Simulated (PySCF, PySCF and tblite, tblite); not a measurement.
# C6H6O2: conformers and averaged spectra, part 2 of 2

PySCF and tblite. Atoms count from 0. The steps go on from the part before.

## Step 9: Couplings, conformer 1: B3LYP/pcSseg-1+pcJ-1

What the job is given:

```
{"job": {"xc": "B3LYP", "basis": {"default": "pcSseg-1", "H": "pcJ-1"}, "nuclei": ["H", "F", "P", "Si", "B"], "kind": "j"}, "charge": 0, "multiplicity": 1}
C     -2.163928     0.220589    -0.277958
C     -1.139679    -0.641132     0.415190
O     -1.452267    -1.601160     1.086124
C      0.280011    -0.266254     0.242021
C      0.875025     0.818032    -0.490418
C      2.217534     0.692676    -0.313628
O      2.491427    -0.379584     0.466553
C      1.329345    -0.951118     0.797943
H     -2.086661     1.263803     0.067825
H     -3.168534    -0.165495    -0.066670
H     -1.988821     0.225291    -1.365563
H      0.368773     1.586980    -1.069396
H      3.075017     1.262145    -0.661800
H      1.364509    -1.835317     1.428880
```

Output:

```text
coarse grid: 12408 points
cycle   1  E = -382.3911198234  dE =  1.472e+00  |g| = 9.318e-01  |ddm| = 3.421e+00
cycle   2  E = -381.8206021018  dE =  5.705e-01  |g| = 1.915e+00  |ddm| = 4.124e+00
cycle   3  E = -382.5470244416  dE = -7.264e-01  |g| = 2.627e-01  |ddm| = 3.428e+00
cycle   4  E = -382.5603540039  dE = -1.333e-02  |g| = 1.063e-01  |ddm| = 3.058e-01
cycle   5  E = -382.5625718570  dE = -2.218e-03  |g| = 3.584e-02  |ddm| = 1.037e-01
cycle   6  E = -382.5628742488  dE = -3.024e-04  |g| = 1.085e-02  |ddm| = 3.564e-02
cycle   7  E = -382.5628947034  dE = -2.045e-05  |g| = 5.281e-03  |ddm| = 1.106e-02
cycle   8  E = -382.5629000426  dE = -5.339e-06  |g| = 9.597e-04  |ddm| = 4.613e-03
final grid: 121896 points
cycle   9  E = -382.6477088079  dE = -3.366e-05  |g| = 7.554e-03  |ddm| = 2.517e-02
cycle  10  E = -382.6476819705  dE =  2.684e-05  |g| = 1.404e-02  |ddm| = 1.734e-02
cycle  11  E = -382.6477196008  dE = -3.763e-05  |g| = 2.348e-03  |ddm| = 1.413e-02
cycle  12  E = -382.6477206866  dE = -1.086e-06  |g| = 2.749e-04  |ddm| = 2.243e-03
cycle  13  E = -382.6477206965  dE = -9.893e-09  |g| = 1.678e-04  |ddm| = 3.413e-04
cycle  14  E = -382.6477207028  dE = -6.313e-09  |g| = 2.588e-05  |ddm| = 1.507e-04
cycle  15  E = -382.6477207029  dE = -1.428e-10  |g| = 1.192e-05  |ddm| = 3.682e-05
converged SCF energy = -382.6477207029

Indirect spin-spin couplings (Hz)
  i      j    bonds     total        FC       PSO       DSO        SD
  8 H    9 H    2    -13.478   -13.354     2.430    -2.553         -
  8 H   10 H    2    -19.979   -19.972     2.254    -2.260         -
  8 H   11 H    5      0.333     0.071    -1.246     1.508         -
  8 H   13 H    5     -0.152     0.029     0.899    -1.080         -
  9 H   10 H    2    -13.488   -13.364     2.431    -2.555         -
  9 H   12 H    6     -0.164     0.006     0.886    -1.056         -
  9 H   13 H    5     -0.193    -0.015     0.865    -1.043         -
 10 H   11 H    5      0.327     0.072    -1.217     1.473         -
 10 H   13 H    5     -0.154     0.026     0.891    -1.071         -
 11 H   12 H    3      2.263     2.579     0.823    -1.140         -
 11 H   13 H    4      0.461     0.871     1.812    -2.222         -
 12 H   13 H    4      1.348     1.732     1.967    -2.352         -
```

Run time: 17 s. Hardware: 1 thread of AMD EPYC 7B13, shared host; peak memory 0.93 GiB.

Key values: HOMO -6.90 eV, LUMO -1.42 eV; dipole 3.17 D.

## Step 10: Couplings, conformer 2: B3LYP/pcSseg-1+pcJ-1

What the job is given:

```
{"job": {"xc": "B3LYP", "basis": {"default": "pcSseg-1", "H": "pcJ-1"}, "nuclei": ["H", "F", "P", "Si", "B"], "kind": "j"}, "charge": 0, "multiplicity": 1}
C     -2.256782    -0.099691    -0.136007
C     -1.051890     0.807854    -0.085341
O     -1.158691     2.014036    -0.048580
C      0.281738     0.172572    -0.072624
C      1.533834     0.872874    -0.022354
C      2.495589    -0.085113    -0.023370
O      1.934380    -1.319272    -0.069346
C      0.605502    -1.159946    -0.099223
H     -2.210156    -0.766666    -1.011035
H     -3.166267     0.511111    -0.184944
H     -2.291517    -0.736127     0.762627
H      1.658271     1.952193     0.008895
H      3.581832    -0.058647     0.003602
H      0.010722    -2.069737    -0.136129
```

Output:

```text
coarse grid: 12408 points
cycle   1  E = -382.3891445617  dE =  1.474e+00  |g| = 9.368e-01  |ddm| = 3.421e+00
cycle   2  E = -381.7716379130  dE =  6.175e-01  |g| = 1.962e+00  |ddm| = 4.300e+00
cycle   3  E = -382.5486036739  dE = -7.770e-01  |g| = 2.661e-01  |ddm| = 3.610e+00
cycle   4  E = -382.5622549622  dE = -1.365e-02  |g| = 1.092e-01  |ddm| = 3.025e-01
cycle   5  E = -382.5642811781  dE = -2.026e-03  |g| = 3.504e-02  |ddm| = 8.653e-02
cycle   6  E = -382.5645057038  dE = -2.245e-04  |g| = 9.866e-03  |ddm| = 2.729e-02
cycle   7  E = -382.5645218978  dE = -1.619e-05  |g| = 4.470e-03  |ddm| = 1.134e-02
cycle   8  E = -382.5645263477  dE = -4.450e-06  |g| = 1.147e-03  |ddm| = 4.191e-03
final grid: 121896 points
cycle   9  E = -382.6483366987  dE = -3.597e-05  |g| = 8.053e-03  |ddm| = 3.188e-02
cycle  10  E = -382.6483007689  dE =  3.593e-05  |g| = 1.586e-02  |ddm| = 2.061e-02
cycle  11  E = -382.6483491167  dE = -4.835e-05  |g| = 2.167e-03  |ddm| = 1.667e-02
cycle  12  E = -382.6483500321  dE = -9.154e-07  |g| = 3.084e-04  |ddm| = 2.032e-03
cycle  13  E = -382.6483500447  dE = -1.255e-08  |g| = 1.774e-04  |ddm| = 3.377e-04
cycle  14  E = -382.6483500504  dE = -5.792e-09  |g| = 3.752e-05  |ddm| = 1.350e-04
cycle  15  E = -382.6483500507  dE = -2.447e-10  |g| = 1.853e-05  |ddm| = 5.595e-05
converged SCF energy = -382.6483500507

Indirect spin-spin couplings (Hz)
  i      j    bonds     total        FC       PSO       DSO        SD
  8 H    9 H    2    -13.347   -13.222     2.427    -2.552         -
  8 H   10 H    2    -19.463   -19.447     2.272    -2.287         -
  8 H   12 H    6     -0.223    -0.043     0.794    -0.974         -
  8 H   13 H    5      0.316     0.054    -1.275     1.537         -
  9 H   10 H    2    -14.271   -14.154     2.411    -2.529         -
  9 H   11 H    5     -0.222    -0.052     0.840    -1.011         -
 10 H   12 H    6     -0.252    -0.073     0.791    -0.970         -
 10 H   13 H    5      0.275     0.051    -1.108     1.331         -
 11 H   12 H    3      2.191     2.501     0.898    -1.208         -
 11 H   13 H    4      0.417     0.824     1.815    -2.221         -
 12 H   13 H    4      1.074     1.465     1.955    -2.345         -
```

Run time: 17 s. Hardware: 1 thread of AMD EPYC 7B13, shared host; peak memory 0.97 GiB.

Key values: HOMO -6.97 eV, LUMO -1.47 eV; dipole 2.65 D.

## Step 11: Excited states, conformer 1: wB97X-D/def2-SVPD in chloroform

What the job is given:

```
{"job": {"xc": "wB97X-D", "basis": "def2-SVPD", "nstates": 8, "ntriplets": 0, "solvent": "chloroform", "kind": "uv"}, "charge": 0, "multiplicity": 1}
C     -2.163928     0.220589    -0.277958
C     -1.139679    -0.641132     0.415190
O     -1.452267    -1.601160     1.086124
C      0.280011    -0.266254     0.242021
C      0.875025     0.818032    -0.490418
C      2.217534     0.692676    -0.313628
O      2.491427    -0.379584     0.466553
C      1.329345    -0.951118     0.797943
H     -2.086661     1.263803     0.067825
H     -3.168534    -0.165495    -0.066670
H     -1.988821     0.225291    -1.365563
H      0.368773     1.586980    -1.069396
H      3.075017     1.262145    -0.661800
H      1.364509    -1.835317     1.428880
```

Output:

```text
coarse grid: 12408 points
cycle   1  E = -382.0596968458  dE =  1.732e+00  |g| = 8.719e-01  |ddm| = 6.701e+00
cycle   2  E = -381.9309942128  dE =  1.287e-01  |g| = 1.263e+00  |ddm| = 3.284e+00
cycle   3  E = -382.2198187266  dE = -2.888e-01  |g| = 8.889e-02  |ddm| = 2.066e+00
cycle   4  E = -382.2213149650  dE = -1.496e-03  |g| = 5.099e-02  |ddm| = 2.659e-01
cycle   5  E = -382.2219430477  dE = -6.281e-04  |g| = 1.033e-02  |ddm| = 1.071e-01
cycle   6  E = -382.2219806893  dE = -3.764e-05  |g| = 3.651e-03  |ddm| = 3.696e-02
cycle   7  E = -382.2219866796  dE = -5.990e-06  |g| = 1.665e-03  |ddm| = 1.539e-02
final grid: 121896 points
cycle   8  E = -382.2885753620  dE = -1.140e-04  |g| = 4.371e-03  |ddm| = 2.277e-01
cycle   9  E = -382.2885787912  dE = -3.429e-06  |g| = 3.475e-03  |ddm| = 2.799e-02
cycle  10  E = -382.2885810713  dE = -2.280e-06  |g| = 1.107e-03  |ddm| = 6.248e-03
cycle  11  E = -382.2885813409  dE = -2.696e-07  |g| = 4.770e-04  |ddm| = 3.083e-03
cycle  12  E = -382.2885814141  dE = -7.316e-08  |g| = 1.039e-04  |ddm| = 1.276e-03
cycle  13  E = -382.2885814218  dE = -7.724e-09  |g| = 5.483e-05  |ddm| = 4.602e-04
cycle  14  E = -382.2885814233  dE = -1.492e-09  |g| = 1.330e-05  |ddm| = 2.000e-04
cycle  15  E = -382.2885814235  dE = -1.677e-10  |g| = 4.192e-06  |ddm| = 7.013e-05
converged SCF energy = -382.2885814235

Static polarisability (au): isotropic 91.788, principal 60.107 99.300 115.957

Singlet excitations
state   eV       nm        f      main configurations
  1   4.2640    290.8   0.00018   H-1->L 0.94
  2   5.1700    239.8   0.10077   H->L 0.97
  3   6.2778    197.5   0.07471   H-2->L 0.81, H->L+1 0.16
  4   6.5965    188.0   0.53268   H->L+1 0.81, H-2->L 0.16
  5   7.0645    175.5   0.00339   H->L+2 0.81, H->L+3 0.08
  6   7.4535    166.3   0.00063   H-1->L+1 0.87
  7   7.7090    160.8   0.02339   H-1->L+2 0.67, H-1->L+3 0.15, H-1->L+4 0.12
  8   7.8865    157.2   0.09399   H-2->L+1 0.86
```

Run time: 38 s. Hardware: 1 thread of AMD EPYC 7B13, shared host; peak memory 0.98 GiB.

In short: HOMO -8.87 eV, LUMO 0.42 eV; dipole 4.10 D; S1 4.26 eV.

## Step 12: Excited states, conformer 2: wB97X-D/def2-SVPD in chloroform

What the job is given:

```
{"job": {"xc": "wB97X-D", "basis": "def2-SVPD", "nstates": 8, "ntriplets": 0, "solvent": "chloroform", "kind": "uv"}, "charge": 0, "multiplicity": 1}
C     -2.256782    -0.099691    -0.136007
C     -1.051890     0.807854    -0.085341
O     -1.158691     2.014036    -0.048580
C      0.281738     0.172572    -0.072624
C      1.533834     0.872874    -0.022354
C      2.495589    -0.085113    -0.023370
O      1.934380    -1.319272    -0.069346
C      0.605502    -1.159946    -0.099223
H     -2.210156    -0.766666    -1.011035
H     -3.166267     0.511111    -0.184944
H     -2.291517    -0.736127     0.762627
H      1.658271     1.952193     0.008895
H      3.581832    -0.058647     0.003602
H      0.010722    -2.069737    -0.136129
```

Output:

```text
coarse grid: 12408 points
cycle   1  E = -382.0597030377  dE =  1.731e+00  |g| = 8.715e-01  |ddm| = 6.588e+00
cycle   2  E = -381.9273917379  dE =  1.323e-01  |g| = 1.268e+00  |ddm| = 3.353e+00
cycle   3  E = -382.2203484798  dE = -2.930e-01  |g| = 8.595e-02  |ddm| = 2.167e+00
cycle   4  E = -382.2217674435  dE = -1.419e-03  |g| = 5.000e-02  |ddm| = 2.439e-01
cycle   5  E = -382.2223417851  dE = -5.743e-04  |g| = 1.114e-02  |ddm| = 1.084e-01
cycle   6  E = -382.2223806556  dE = -3.887e-05  |g| = 4.440e-03  |ddm| = 3.946e-02
cycle   7  E = -382.2223879562  dE = -7.301e-06  |g| = 1.764e-03  |ddm| = 1.669e-02
final grid: 121896 points
cycle   8  E = -382.2893628950  dE = -9.931e-05  |g| = 3.873e-03  |ddm| = 2.037e-01
cycle   9  E = -382.2893660867  dE = -3.192e-06  |g| = 2.837e-03  |ddm| = 2.597e-02
cycle  10  E = -382.2893678610  dE = -1.774e-06  |g| = 8.577e-04  |ddm| = 6.107e-03
cycle  11  E = -382.2893680431  dE = -1.821e-07  |g| = 4.454e-04  |ddm| = 3.265e-03
cycle  12  E = -382.2893680965  dE = -5.346e-08  |g| = 1.013e-04  |ddm| = 9.678e-04
cycle  13  E = -382.2893681013  dE = -4.716e-09  |g| = 5.403e-05  |ddm| = 3.976e-04
cycle  14  E = -382.2893681025  dE = -1.283e-09  |g| = 1.405e-05  |ddm| = 1.934e-04
cycle  15  E = -382.2893681026  dE = -9.379e-11  |g| = 7.952e-06  |ddm| = 4.896e-05
converged SCF energy = -382.2893681026

Static polarisability (au): isotropic 92.305, principal 60.211 100.502 116.201

Singlet excitations
state   eV       nm        f      main configurations
  1   4.3258    286.6   0.00028   H-1->L 0.93
  2   5.2594    235.7   0.11811   H->L 0.97
  3   6.2699    197.7   0.15558   H-2->L 0.89
  4   6.6131    187.5   0.43777   H->L+1 0.89
  5   7.1128    174.3   0.00196   H->L+2 0.82, H->L+3 0.09
  6   7.4783    165.8   0.00011   H-1->L+1 0.90
  7   7.7580    159.8   0.04676   H-1->L+2 0.61, H-1->L+3 0.16, H-1->L+4 0.12
  8   7.8234    158.5   0.08006   H-2->L+1 0.81
```

Wall time 31 s (1 thread of AMD EPYC 7B13, shared host); peak memory 0.98 GiB.

Key values: HOMO -8.94 eV, LUMO 0.41 eV; dipole 3.58 D; S1 4.33 eV.

## Step 13: The ensemble: properties at wB97X-D/pcSseg-1 in chloroform

What the job is given:

```
{"job": {"study": "conf", "smiles": "CC(=O)c1ccoc1", "search": {"seed": 534, "n_embed": 90, "ff_keep": 14, "window": 3.0, "nmax": 7, "temps": [180, 230, 298.15, 330, 400], "t_ref": 298.15, "order": 0.0005, "geom": true}, "level": {"nmr": {"xc": "wB97X-D", "basis": "pcSseg-1", "solvent": "chloroform"}, "sp": {"xc": "PBE0", "basis": "def2-TZVP", "solvent": "chloroform"}, "j": {"xc": "B3LYP", "basis": {"default": "pcSseg-1", "H": "pcJ-1"}, "nuclei": ["H", "F", "P", "Si", "B"], "top": 4}, "uv": {"xc": "wB97X-D", "basis": "def2-SVPD", "nstates": 8, "ntriplets": 0, "top": 4, "solvent": "chloroform"}}, "kind": "conf"}, "charge": 0, "multiplicity": 1}
C     -2.256782    -0.099691    -0.136007
C     -1.051890     0.807854    -0.085341
O     -1.158691     2.014036    -0.048580
C      0.281738     0.172572    -0.072624
C      1.533834     0.872874    -0.022354
C      2.495589    -0.085113    -0.023370
O      1.934380    -1.319272    -0.069346
C      0.605502    -1.159946    -0.099223
H     -2.210156    -0.766666    -1.011035
H     -3.166267     0.511111    -0.184944
H     -2.291517    -0.736127     0.762627
H      1.658271     1.952193     0.008895
H      3.581832    -0.058647     0.003602
H      0.010722    -2.069737    -0.136129
```

Output:

```text
conformer  sym    E(xTB)   E(DFT)   G(298.15 K)  weight  dipole/D
    1     Cs      0.000    0.621    0.708   0.2324    3.939
    2     Cs      0.696    0.000    0.000   0.7676    3.500

mean shielding (ppm) by class
class atoms           180 K      230 K   298.15 K      330 K      400 K
  0 C  0            154.262    154.201    154.138    154.114    154.073
  1 C  1            -14.755    -14.818    -14.883    -14.907    -14.949
  2 O  2           -275.401    -274.46   -273.477   -273.116   -272.479
  3 C  3             51.807     51.856     51.906     51.925     51.958
  4 C  4             68.362     68.335     68.306     68.296     68.277
  5 C  5             34.837      34.84     34.844     34.845     34.847
  6 O  6             30.723     30.794     30.869     30.896     30.945
  7 C  7             30.001      30.01     30.018     30.022     30.028
  8 H  8,9,10        28.808     28.808     28.808     28.808     28.808
  9 H  11            24.221     24.231     24.241     24.245     24.251
 10 H  12            23.797     23.798     23.799     23.799       23.8
 11 H  13            23.255     23.247     23.238     23.235      23.23
```

The search (ETKDG and KDG, MMFF94s, GFN2-xTB) embedded 90 structures, kept 2 distinct ones after the force field and 2 after xTB; 2 were carried on (window 3.0 kcal/mol at the search's own energies). Energies: PBE0/def2-TZVP in chloroform with D3(BJ).

Conformer by conformer (298 K):

```tsv
no.	group	mirror pair	ΔE xTB	ΔE DFT	ΔG	weight (%)	μ (D)	O2–C1–C3–C4 (°)	A, B, C (GHz)
1	Cs	no	0.00	0.62	0.71	23.2	3.94	-180	4.95, 1.54, 1.19
2	Cs	no	0.70	0.00	0.00	76.8	3.50	0	4.94, 1.55, 1.19
```

Energies in kcal/mol. ΔG holds xTB vibrations and rotation, symmetry numbers and mirror pairs.

Weights (%) by temperature:

```tsv
no.	180 K	230 K	298 K	330 K	400 K
2	87.3	82.1	76.8	74.8	71.3
1	12.7	17.9	23.2	25.2	28.7
```

Other ways of weighting, at the same temperature:

```tsv
scheme	2	1	mean μ (D)
DFT free energy	77	23	3.60
DFT energy, symmetry counted	74	26	3.61
DFT energy alone	74	26	3.61
xTB energy, symmetry counted	24	76	3.83
xTB free energy	26	74	3.82
lowest conformer only	100	0	3.50
equal weights	50	50	3.72
```

Shifts against references run at the same level ($^{17}$O H2O 339.6, $^{13}$C TMS 185.3, $^{1}$H TMS 31.36 ppm of shielding), by class of atoms, at 298 K:

```tsv
atoms	environment	no. 2	no. 1	average
C1	ketone carbonyl carbon	199.9	201.1	200.2
C7	aromatic CH next to the ring oxygen	155.3	155.1	155.3
C5	aromatic CH next to the ring oxygen	150.4	150.4	150.4
C3	substituted aromatic carbon	133.6	132.6	133.4
C4	aromatic CH	116.8	117.4	117.0
C0	methyl carbon α to a carbonyl	30.9	32.0	31.1
H13	hydrogen on an aromatic CH next to the ring oxygen	8.09	8.24	8.12
H12	hydrogen on an aromatic CH next to the ring oxygen	7.57	7.55	7.56
H11	hydrogen on an aromatic CH	7.16	6.98	7.12
H8, H9, H10	hydrogen on a methyl carbon α to a carbonyl	2.55	2.55	2.55
O2	ketone oxygen	617.3	599.1	613.1
O6	aromatic ring oxygen	309.1	307.7	308.8
```

Couplings (Hz, B3LYP/pcSseg-1+pcJ-1; one pair named for each class, the eight largest averages at most for each number of bonds), from conformers that hold 100 % of the weight:

```tsv
pair	bonds	no. 2	no. 1	average
H8–H9	2	-15.7	-15.7	-15.7
H11–H12	3	2.2	2.3	2.2
H12–H13	4	1.1	1.4	1.1
```

Effective distances for nuclear Overhauser effects, ⟨r⁻⁶⟩^(−1/6) as a mean over all pairs of two classes, so longer than the nearest pair where a class holds remote atoms (Å): H11···H12 2.78; H8···H13 3.06; H8···H11 3.62.

Lowest and brightest singlet by conformer (wB97X-D/def2-SVPD in chloroform): no. 2 4.33 and 6.61 eV; no. 1 4.26 and 6.60 eV.

## Step 14: Summary of results

The summary covers parts 1 to 2.

| quantity | value |
| --- | --- |
| conformers | 2; the first in weight is no. 2 (Cs), 77 % at 298 K |
| root-mean-square dipole | 3.61 D |
| averaged $^{13}$C shifts (wB97X-D/pcSseg-1 in chloroform) | 200.2, 155.3, 150.4, 133.4, 117.0, 31.1 ppm |
| averaged $^{1}$H shifts (wB97X-D/pcSseg-1 in chloroform) | 8.12, 7.56, 7.12, 2.55 ppm |

Conformer 2 leads with 77 % at 298 K, and its share goes from 87 % at 180 K to 71 % at 400 K. xTB puts no. 1 lowest, DFT no. 2. Among conformers over 5 %, H11 differs by 0.19 ppm, while the average moves by 0.03 ppm from 180 to 400 K.
